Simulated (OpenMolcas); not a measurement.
**Mn³⁺ in Cs2NaYF6: CASSCF and CASPT2 levels and susceptibility**

Which state of Mn³⁺ lies lowest among these ligands, how large is the field, and what χT follows?

Program: OpenMolcas 26.06. Level of theory: state-averaged CASSCF and CASPT2, spin-orbit coupling by RASSI with atomic mean-field integrals. These are calculated values, not measurements, unless marked.

## Step 1: The atom as given

| Quantity | Value |
| --- | --- |
| Species | Mn³⁺ (manganese, Z = 25, 22 electrons) |
| Basis | ANO-RCC-VTZP [6s5p3d2f1g], 143 functions with the ligands |
| Scalar Hamiltonian | DKH2, point nucleus |
| Inactive shells | 1s 2s 2p 3s 3p of the metal, and all ligand shells |
| Active space | 4 electrons in 5 orbitals (3d) |
| Some configurations of this space | 3d4 |
| Orbitals | optimised for each spin and parity, averaged over all roots |

The outer shells:

3d4
```
3d [↑ ][↑ ][↑ ][↑ ][  ]
```

Mn³⁺ is taken with its 6 nearest fluoride ions at 2.178 Å, on the cation site of Cs2NaYF6 (a = 9.075 Å). The rest of the host is ab initio model potentials to 7.6 Å and point charges beyond; the distance is set by hand, nothing relaxes, and no local charge compensation is placed. Ligand basis ANO-RCC-VDZP.

```xyz
15

Mn    0.0000    0.0000    0.0000
F     2.1780    0.0000    0.0000
F     0.0000    2.1780    0.0000
F    -2.1780    0.0000    0.0000
F     0.0000   -2.1780    0.0000
F     0.0000    0.0000    2.1780
F     0.0000    0.0000   -2.1780
Cs    2.2687   -2.2687   -2.2687
Cs   -2.2687    2.2687    2.2687
Cs    2.2687   -2.2687    2.2687
Cs   -2.2687    2.2687   -2.2687
Cs    2.2687    2.2687   -2.2687
Cs   -2.2687   -2.2687    2.2687
Cs    2.2687    2.2687    2.2687
Cs   -2.2687   -2.2687   -2.2687
```

The work runs as a chain of OpenMolcas steps in one folder; each step below is one input file. Labels, J, g values, rates, χT and fits are worked out afterwards by a script from the matrices that RASSI stores.

## Step 2: One- and two-electron integrals

a.inp reads:

```
&GATEWAY
Basis set
Mn.ANO-RCC-VTZP.
Mn1 0.0 0.0 0.0 Angstrom
End of basis
Basis set
F.ANO-RCC-VDZP.
L1 2.178000 0.000000 0.000000 Angstrom
L2 0.000000 2.178000 0.000000 Angstrom
L3 0.000000 0.000000 2.178000 Angstrom
End of basis
Basis set
Cs.EMB-AIMP.Ruiperez.0s.0s.ECP.Cs2NaYF6.
PseudoCharge
* 16 symmetry-unique lattice sites within 7.6 angstrom
End of basis
Basis set
Na.EMB-AIMP.Ruiperez.0s.0s.ECP.Cs2NaYF6.
PseudoCharge
* 3 symmetry-unique lattice sites within 7.6 angstrom
End of basis
Basis set
F.EMB-AIMP.Ruiperez.0s.0s.ECP.Cs2NaYF6.
PseudoCharge
* 27 symmetry-unique lattice sites within 7.6 angstrom
End of basis
Basis set
Y.EMB-AIMP.Ruiperez.0s.0s.ECP.Cs2NaYF6.
PseudoCharge
* 6 symmetry-unique lattice sites within 7.6 angstrom
End of basis
Symmetry
XYZ
AngMom=0.0 0.0 0.0
AMFI
RICD
XField
1537 Angstrom 0
* Evjen-weighted lattice charges
&SEWARD
```

Started as:

```sh
$ OMP_NUM_THREADS=1 MOLCAS_MEM=2457 MOLCAS_PROJECT=a pymolcas a.inp > a.log
```

Standard output:

```text
Basis set label: MN.ANO-RCC...6S5P3D2F1G.

      Electronic valence basis set:
      ------------------
      Associated Effective Charge  25.000000 au
      Associated Actual Charge     25.000000 au
      Nuclear Model: Point charge

      Shell  nPrim  nBasis  Cartesian Spherical Contaminant
         s      21       6        X
         p      15       5        X
         d      10       3                 X
         f       6       2                 X
         g       4       1                 X
                  Relativistic Douglas-Kroll-Hess integrals:
                    - DKH order of Hamiltonian: 2
                    - DKH order of Properties : 0
                  Atomic mean-field integrals
```

## Step 3: CASSCF: quintets, 5 roots

a.inp reads:

```
&RASSCF
FileOrb=start.orb
Symmetry=1
Spin=5
nActEl=4 0 0
Inactive=18 21
Ras2=5 0
CIRoot=5 5 1
SDav=5
CIMx=300
Iter=150 100
PrWF=0.3
OrbListing=Nothing
MaxOrb=0
LevShft=1.0
>>> COPY $Project.JobIph JOB001
```

start.orb holds start orbitals that the driver prepared beforehand, or those of the step before.

Standard output, cut to the lines that bear on the results:

```text
[...]
      Number of active orbitals                  5
[...]
      Spin quantum number                      2.0
[...]
      Active orbitals                            5   0
[...]
      Number of CSFs                             5
      Number of root(s) required                 5
[...]
      Convergence after 14 iterations
[...]
      Natural orbitals and occupation numbers for root  1
      sym 1:   0.000000   1.000000   1.000000   1.000000   1.000000
      Natural orbitals and occupation numbers for root  2
      sym 1:   1.000000   0.000000   1.000000   1.000000   1.000000
      Natural orbitals and occupation numbers for root  3
      sym 1:   1.000000  -0.000000   1.000000   1.000000   1.000000
::    RASSCF root number  1 Total energy:  -1755.70661901
::    RASSCF root number  2 Total energy:  -1755.70661901
::    RASSCF root number  3 Total energy:  -1755.67202389
::    RASSCF root number  4 Total energy:  -1755.67202389
::    RASSCF root number  5 Total energy:  -1755.67202389
```

## Step 4: Reference wave functions, triplets, 45 roots

a.inp reads:

```
&RASSCF
FileOrb=start.orb
Symmetry=1
Spin=3
nActEl=4 0 0
Inactive=18 21
Ras2=5 0
CIRoot=45 45 1
SDav=45
CIMx=300
Iter=150 100
PrWF=0.3
OrbListing=Nothing
MaxOrb=0
LevShft=1.0
>>> COPY $Project.JobIph JOB002
```

Started as:

```sh
$ OMP_NUM_THREADS=1 MOLCAS_MEM=2457 MOLCAS_PROJECT=a pymolcas a.inp > a.log
```

Standard output, cut to the lines that bear on the results:

```text
[...]
      Number of active orbitals                  5
[...]
      Spin quantum number                      1.0
[...]
      Active orbitals                            5   0
[...]
      Number of CSFs                            45
      Number of root(s) required                45
[...]
      Convergence after 11 iterations
[...]
      Natural orbitals and occupation numbers for root  1
      sym 1:   0.041652   1.824994   0.133577   0.999886   0.999891
      Natural orbitals and occupation numbers for root  2
      sym 1:   1.000112   0.999597   0.041690   1.825286   0.133315
      Natural orbitals and occupation numbers for root  3
      sym 1:   1.825284   1.000113   0.041690   0.999596   0.133317
::    RASSCF root number  1 Total energy:  -1755.62459073
::    RASSCF root number  2 Total energy:  -1755.62459073
::    RASSCF root number  3 Total energy:  -1755.62459073
[...]
::    RASSCF root number 27 Total energy:  -1755.53920578
::    RASSCF root number 28 Total energy:  -1755.53584286
::    RASSCF root number 29 Total energy:  -1755.53584286
::    RASSCF root number 30 Total energy:  -1755.53584286
```

## Step 5: Reference wave functions, singlets, 50 roots

a.inp reads:

```
&RASSCF
FileOrb=start.orb
Symmetry=1
Spin=1
nActEl=4 0 0
Inactive=18 21
Ras2=5 0
CIRoot=50 50 1
SDav=50
CIMx=300
Iter=150 100
PrWF=0.3
OrbListing=Nothing
MaxOrb=0
LevShft=1.0
>>> COPY $Project.JobIph JOB003
```

Standard output, cut to the lines that bear on the results:

```text
[...]
      Number of active orbitals                  5
[...]
      Spin quantum number                      0.0
[...]
      Active orbitals                            5   0
[...]
      Number of CSFs                            50
      Number of root(s) required                50
[...]
      Convergence after 11 iterations
[...]
      Natural orbitals and occupation numbers for root  1
      sym 1:   0.118722   0.985368   0.126502   1.004508   1.764900
      Natural orbitals and occupation numbers for root  2
      sym 1:   0.126527   1.764878   0.118727   1.003876   0.985993
      Natural orbitals and occupation numbers for root  3
      sym 1:   0.125926   0.995236   0.127931   1.755749   0.995157
::    RASSCF root number  1 Total energy:  -1755.57229914
::    RASSCF root number  2 Total energy:  -1755.57229914
::    RASSCF root number  3 Total energy:  -1755.57229914
[...]
::    RASSCF root number 27 Total energy:  -1755.47794579
::    RASSCF root number 28 Total energy:  -1755.46415505
::    RASSCF root number 29 Total energy:  -1755.46113197
::    RASSCF root number 30 Total energy:  -1755.46113197
```

## Step 6: RASSI: spin-orbit coupling between the states

a.inp reads:

```
&RASSI
NrOfJobIphs=3 5 45 50
1 2 3 4 5
1 2 3 4 5 6 7 8 9 10 11 12 13 14 15 16 17 18 19 20 21 22 23 24 25 26 27
28 29 30 31 32 33 34 35 36 37 38 39 40 41 42 43 44 45
1 2 3 4 5 6 7 8 9 10 11 12 13 14 15 16 17 18 19 20 21 22 23 24 25 26 27
28 29 30 31 32 33 34 35 36 37 38 39 40 41 42 43 44 45 46 47 48 49 50
IphNames
JOB001
JOB002
JOB003
EJob
SpinOrbit
DIPRint=1.0
SOCoupling=1000.0
Subsets=2
Property=9
'ANGMOM' 1 'ANGMOM' 2 'ANGMOM' 3 'MLTPL  1' 1 'MLTPL  1' 2 'MLTPL  1' 3
'AMFI' 1 'AMFI' 2 'AMFI' 3
SOProperty=3
'ANGMOM' 1 'ANGMOM' 2 'ANGMOM' 3
```

Started as:

```sh
$ OMP_NUM_THREADS=1 MOLCAS_MEM=2457 MOLCAS_PROJECT=a pymolcas a.inp > a.log
```

Standard output, cut to the lines that bear on the results:

```text
SPIN-FREE ENERGIES:
  (Shifted by EMIN (a.u.) =      -1755.7066190104)
 SF State       Relative EMIN(au)   Rel lowest level(eV)    D:o, cm**(-1)
     1             0.0000000000        0.0000000000              0.0000
     2             0.0000000000        0.0000000000              0.0000
     3             0.0345951239        0.9413812784           7592.7521
     4             0.0345951239        0.9413812784           7592.7521
     5             0.0345951239        0.9413812784           7592.7521
     6             0.0820282818        2.2321032583          18003.1269
     7             0.0820282818        2.2321032583          18003.1269
     8             0.0820282818        2.2321032583          18003.1269
     9             0.1035055486        2.8165294608          22716.8421
    10             0.1035055486        2.8165294608          22716.8421
[...]
Eigenvalues of complex Hamiltonian:
   -----------------------------------
  (Shifted by EMIN (a.u.) =      -1755.7066190104)
 SO State       Relative EMIN(au)   Rel lowest level(eV)    D:o, cm**(-1)
     1            -0.0002319221        0.0000000000              0.0000
     2            -0.0001808667        0.0013892906             11.2054
     3            -0.0001808667        0.0013892906             11.2054
     4            -0.0001808667        0.0013892906             11.2054
     5            -0.0001300206        0.0027728832             22.3648
     6            -0.0001300206        0.0027728832             22.3648
     7            -0.0000857028        0.0039788324             32.0914
     8            -0.0000857028        0.0039788324             32.0914
     9            -0.0000857028        0.0039788324             32.0914
    10            -0.0000411906        0.0051900699             41.8607
    11             0.0337149877        0.9237424763           7450.4855
[...]
```

These steps took 41 s in all on 1 thread of Arm Neoverse V2, shared host.

States without spin-orbit coupling:

| state | degeneracy | E (cm-1) | free-ion L (%) |
| --- | --- | --- | --- |
| 5E | 2 | 0 | D (100) |
| 5T2 | 3 | 7593 | D (100) |
| 3T1 | 3 | 18003 | H (55) |
| 3E | 2 | 22717 | H (88) |
| 3T1 | 3 | 24375 | H (43) |
| 3T2 | 3 | 24932 | H (53) |
| 3A2 | 1 | 26796 | F (100) |
| 3A1 | 1 | 27930 | G (100) |
| 1T2 | 3 | 29480 | I (49) |
| 1E | 2 | 30092 | I (84) |
| 3T1 | 3 | 30236 | H (76) |
| 3E | 2 | 30739 | G (74) |
| 3T2 | 3 | 31299 | F (43) |
| 3T1 | 3 | 32561 | G (68) |
| 1A1 | 1 | 34048 | G (41) |
| 1A2 | 1 | 34125 | I (98) |
| 1T2 | 3 | 34548 | I (58) |
| 1T1 | 3 | 35975 | I (53) |
| 3T2 | 3 | 36743 | G (81) |
| 3T1 | 3 | 37481 | F (44) |
| 3E | 2 | 39584 | D (82) |
| 1E | 2 | 40400 | G (71) |
| 1T2 | 3 | 40752 | I (87) |
| 3T2 | 3 | 41251 | D (90) |

With spin-orbit coupling:

```tsv
E (cm-1)	Degeneracy	Label	2S+1
0.0	1	A1	5
11.2	3	T1	5
22.4	2	E	5
32.1	3	T2	5
41.9	1	A2	5
7450	3	T2	5
7456	3	T1	5
7463	1	A1	5
7724	3	T1	5
7728	2	E	5
7899	3	T2	5
17833	1	A1	3
17952	3	T1	3
18105	3	T2	3
18117	2	E	3
22739	3	T2	3
22742	3	T1	3
23902	1	A1	3
24160	3	T1	3
24661	2	E	3
24670	3	T2	3
24862	2	E	3
24896	3	T1	3
25043	3	T2	3
```

The table of states holds 24 of 43 computed; the rest, higher up, is left out.

Powder χT (cm³ K/mol): 0.68 at 2 K, 1.57 at 5 K, 2.26 at 10 K, 2.65 at 20 K, 2.83 at 50 K, 2.87 at 100 K, 2.88 at 150 K, 2.89 at 200 K, 2.90 at 250 K, 2.91 at 300 K.

A ligand-field fit to the states below 45000 cm-1 gives 10Dq = 7265 cm-1, B = 1144 cm-1 and C = 4332 cm-1 (C/B = 3.79), with a deviation of 118 cm-1.

The orbitals of the open shell are 93 to 98 % metal; the Mulliken charge of the metal is +2.07 e.

## Step 7: CASPT2: IPEA 0.25, imaginary shift 0.1 (closed shells correlated: 3s 3p of the metal, with ligand shells; the Frozen line counts the rest)

a.inp reads:

```
>>> COPY JOB001 $Project.JobIph
&CASPT2
Multistate=5 1 2 3 4 5
NoMult
Frozen=5 6
IPEA=0.25
Imaginary=0.1
MaxIter=60
WThr=0.0 0.3 0.05
PrWF=0.5
NoMix
>>> COPY JOB002 $Project.JobIph
&CASPT2
Multistate=45 1 2 3 4 5 6 7 8 9 10 11 12 13 14 15 16 17 18 19 20 21 22
23 24 25 26 27 28 29 30 31 32 33 34 35 36 37 38 39 40 41 42 43 44 45
NoMult
Frozen=5 6
IPEA=0.25
Imaginary=0.1
MaxIter=60
WThr=0.0 0.3 0.05
PrWF=0.5
NoMix
>>> COPY JOB003 $Project.JobIph
&CASPT2
Multistate=50 1 2 3 4 5 6 7 8 9 10 11 12 13 14 15 16 17 18 19 20 21 22
23 24 25 26 27 28 29 30 31 32 33 34 35 36 37 38 39 40 41 42 43 44 45 46
47 48 49 50
NoMult
Frozen=5 6
IPEA=0.25
Imaginary=0.1
MaxIter=60
WThr=0.0 0.3 0.05
PrWF=0.5
NoMix
```

Started as:

```sh
$ OMP_NUM_THREADS=1 MOLCAS_MEM=2457 MOLCAS_PROJECT=a pymolcas a.inp > a.log
```

Standard output, cut to the lines that bear on the results:

```text
[...]
      Active orbitals                            5   0
[...]
      E2 (Variational):          -1.7057318933
      Total energy:           -1757.4123509037
[...]
::    CASPT2 Root  1     Total energy:  -1757.41235090
::    CASPT2 Root  2     Total energy:  -1757.41237521
[...]
::    CASPT2 Root 27     Total energy:  -1757.22144202
::    CASPT2 Root 28     Total energy:  -1757.18846038
::    CASPT2 Root 29     Total energy:  -1757.21527452
::    CASPT2 Root 30     Total energy:  -1757.21527220
```

Time for this run: 5.4 min (1 thread of Arm Neoverse V2, shared host).

SS-CASPT2: lowest energy less the reference's lowest, -1.7057 hartree; reference weights 0.696 to 0.724.

Spin-free states, with their symmetry labels:

| state | degeneracy | E (cm-1) | free-ion L (%) |
| --- | --- | --- | --- |
| 5E | 2 | 0 | D (100) |
| 5T2 | 3 | 9707 | D (100) |
| 3T1 | 3 | 11809 | H (55) |
| 3E | 2 | 17644 | H (88) |
| 3T1 | 3 | 18120 | H (43) |
| 3T2 | 3 | 19137 | H (53) |
| 1T2 | 3 | 19648 | I (49) |
| 3A2 | 1 | 20226 | F (100) |
| 1E | 2 | 20673 | I (84) |
| 3A1 | 1 | 20929 | G (100) |
| 1A1 | 1 | 23352 | G (41) |
| 3E | 2 | 24096 | G (74) |
| 1T2 | 3 | 25838 | I (58) |
| 1A2 | 1 | 26148 | I (98) |
| 1T1 | 3 | 27164 | I (53) |
| 3T1 | 3 | 27730 | H (76) |
| 3T2 | 3 | 28168 | F (43) |
| 3T1 | 3 | 28275 | G (68) |
| 1E | 2 | 31266 | G (71) |
| 3E | 2 | 32614 | D (82) |
| 3T2 | 3 | 32809 | D (90) |
| 3T2 | 3 | 32969 | G (81) |
| 1E | 2 | 34632 | D (63) |
| 1A1 | 1 | 35946 | S (54) |

With spin-orbit coupling:

```tsv
E (cm-1)	Degeneracy	Label	2S+1
0	1	A1	5
12	3	T1	5
23	2	E	5
33	3	T2	5
43	1	A2	5
9560	3	T2	5
9560	3	T1	5
9560	1	A1	5
9830	3	T1	5
9830	2	E	5
10000	3	T2	5
11640	1	A1	3
11760	3	T1	3
11910	3	T2	3
11930	2	E	3
17650	3	T2	3
17660	1	A1	3
17670	3	T1	3
17920	3	T1	3
18390	3	T2	3
18420	2	E	3
19000	2	E	3
19110	3	T1	3
19130	3	T2	3
```

Powder χT (cm³ K/mol): 0.66 at 2 K, 1.55 at 5 K, 2.27 at 10 K, 2.67 at 20 K, 2.85 at 50 K, 2.89 at 100 K, 2.91 at 150 K, 2.91 at 200 K, 2.92 at 250 K, 2.93 at 300 K.

A ligand-field fit to the states below 45000 cm-1 gives 10Dq = 9637 cm-1, B = 876 cm-1 and C = 3249 cm-1 (C/B = 3.71), with a deviation of 909 cm-1.

## Step 8: The methods side by side

A. CASSCF
B. SS-CASPT2, IPEA 0.25, imaginary shift 0.1 (closed shells correlated: 3s 3p of the metal, with ligand shells; the Frozen line counts the rest)

| method | ground state | first state of that spin (cm-1) | first gap with spin-orbit (cm-1) | χT at 300 K |
| --- | --- | --- | --- | --- |
| A | 5E | 5T2 7593 | 11.2 | 2.91 |
| B | 5E | 5T2 9707 | 11.7 | 2.93 |

## Step 9: Outcome

| quantity | value |
| --- | --- |
| method | SS-CASPT2, IPEA 0.25, imaginary shift 0.1 (closed shells correlated: 3s 3p of the metal, with ligand shells; the Frozen line counts the rest) |
| spin-free ground state | 5E, 2-fold in its orbital part |
| first state of the same spin within the active space | 5T2 at 9710 cm⁻¹ |
| lowest level | 1-fold A1 |
| next level | 11.7 cm⁻¹ |
| χT at 300 K | 2.93 cm³ K/mol |
| effective moment at 300 K | 4.84 μB |

Cost by method:

| method | time of its own steps | time with the reference |
| --- | --- | --- |
| A. CASSCF | 41 s | 41 s |
| B. SS-CASPT2, IPEA 0.25, imaginary shift 0.1, +3s 3p | 5.4 min | 6.1 min |

Times are of one thread on a shared host.

**Reading.** The spin-free ground state (5E) comes to 100 % from free-ion D terms and keeps the highest spin of the shell. χT at 300 K is 2.93, against 3.01 cm³ K/mol for the spin alone; near agreement at one temperature doesn't show that the orbital moment is quenched. An active space of the d shell alone favours high spin; real ions in strong fields can be low spin. A ligand-field fit to the states below 45000 cm-1 gives 10Dq = 9637 cm-1, B = 876 cm-1 and C = 3249 cm-1 (C/B = 3.71), with a deviation of 909 cm-1. CASPT2 does not keep the components of a term degenerate, and the means are used. An orbital doublet at a regular site is open to a Jahn-Teller distortion, which this geometry leaves out. With metal d orbitals alone active, the gaps between spin states are rough; where two lie within a few thousand cm-1, their order is open.
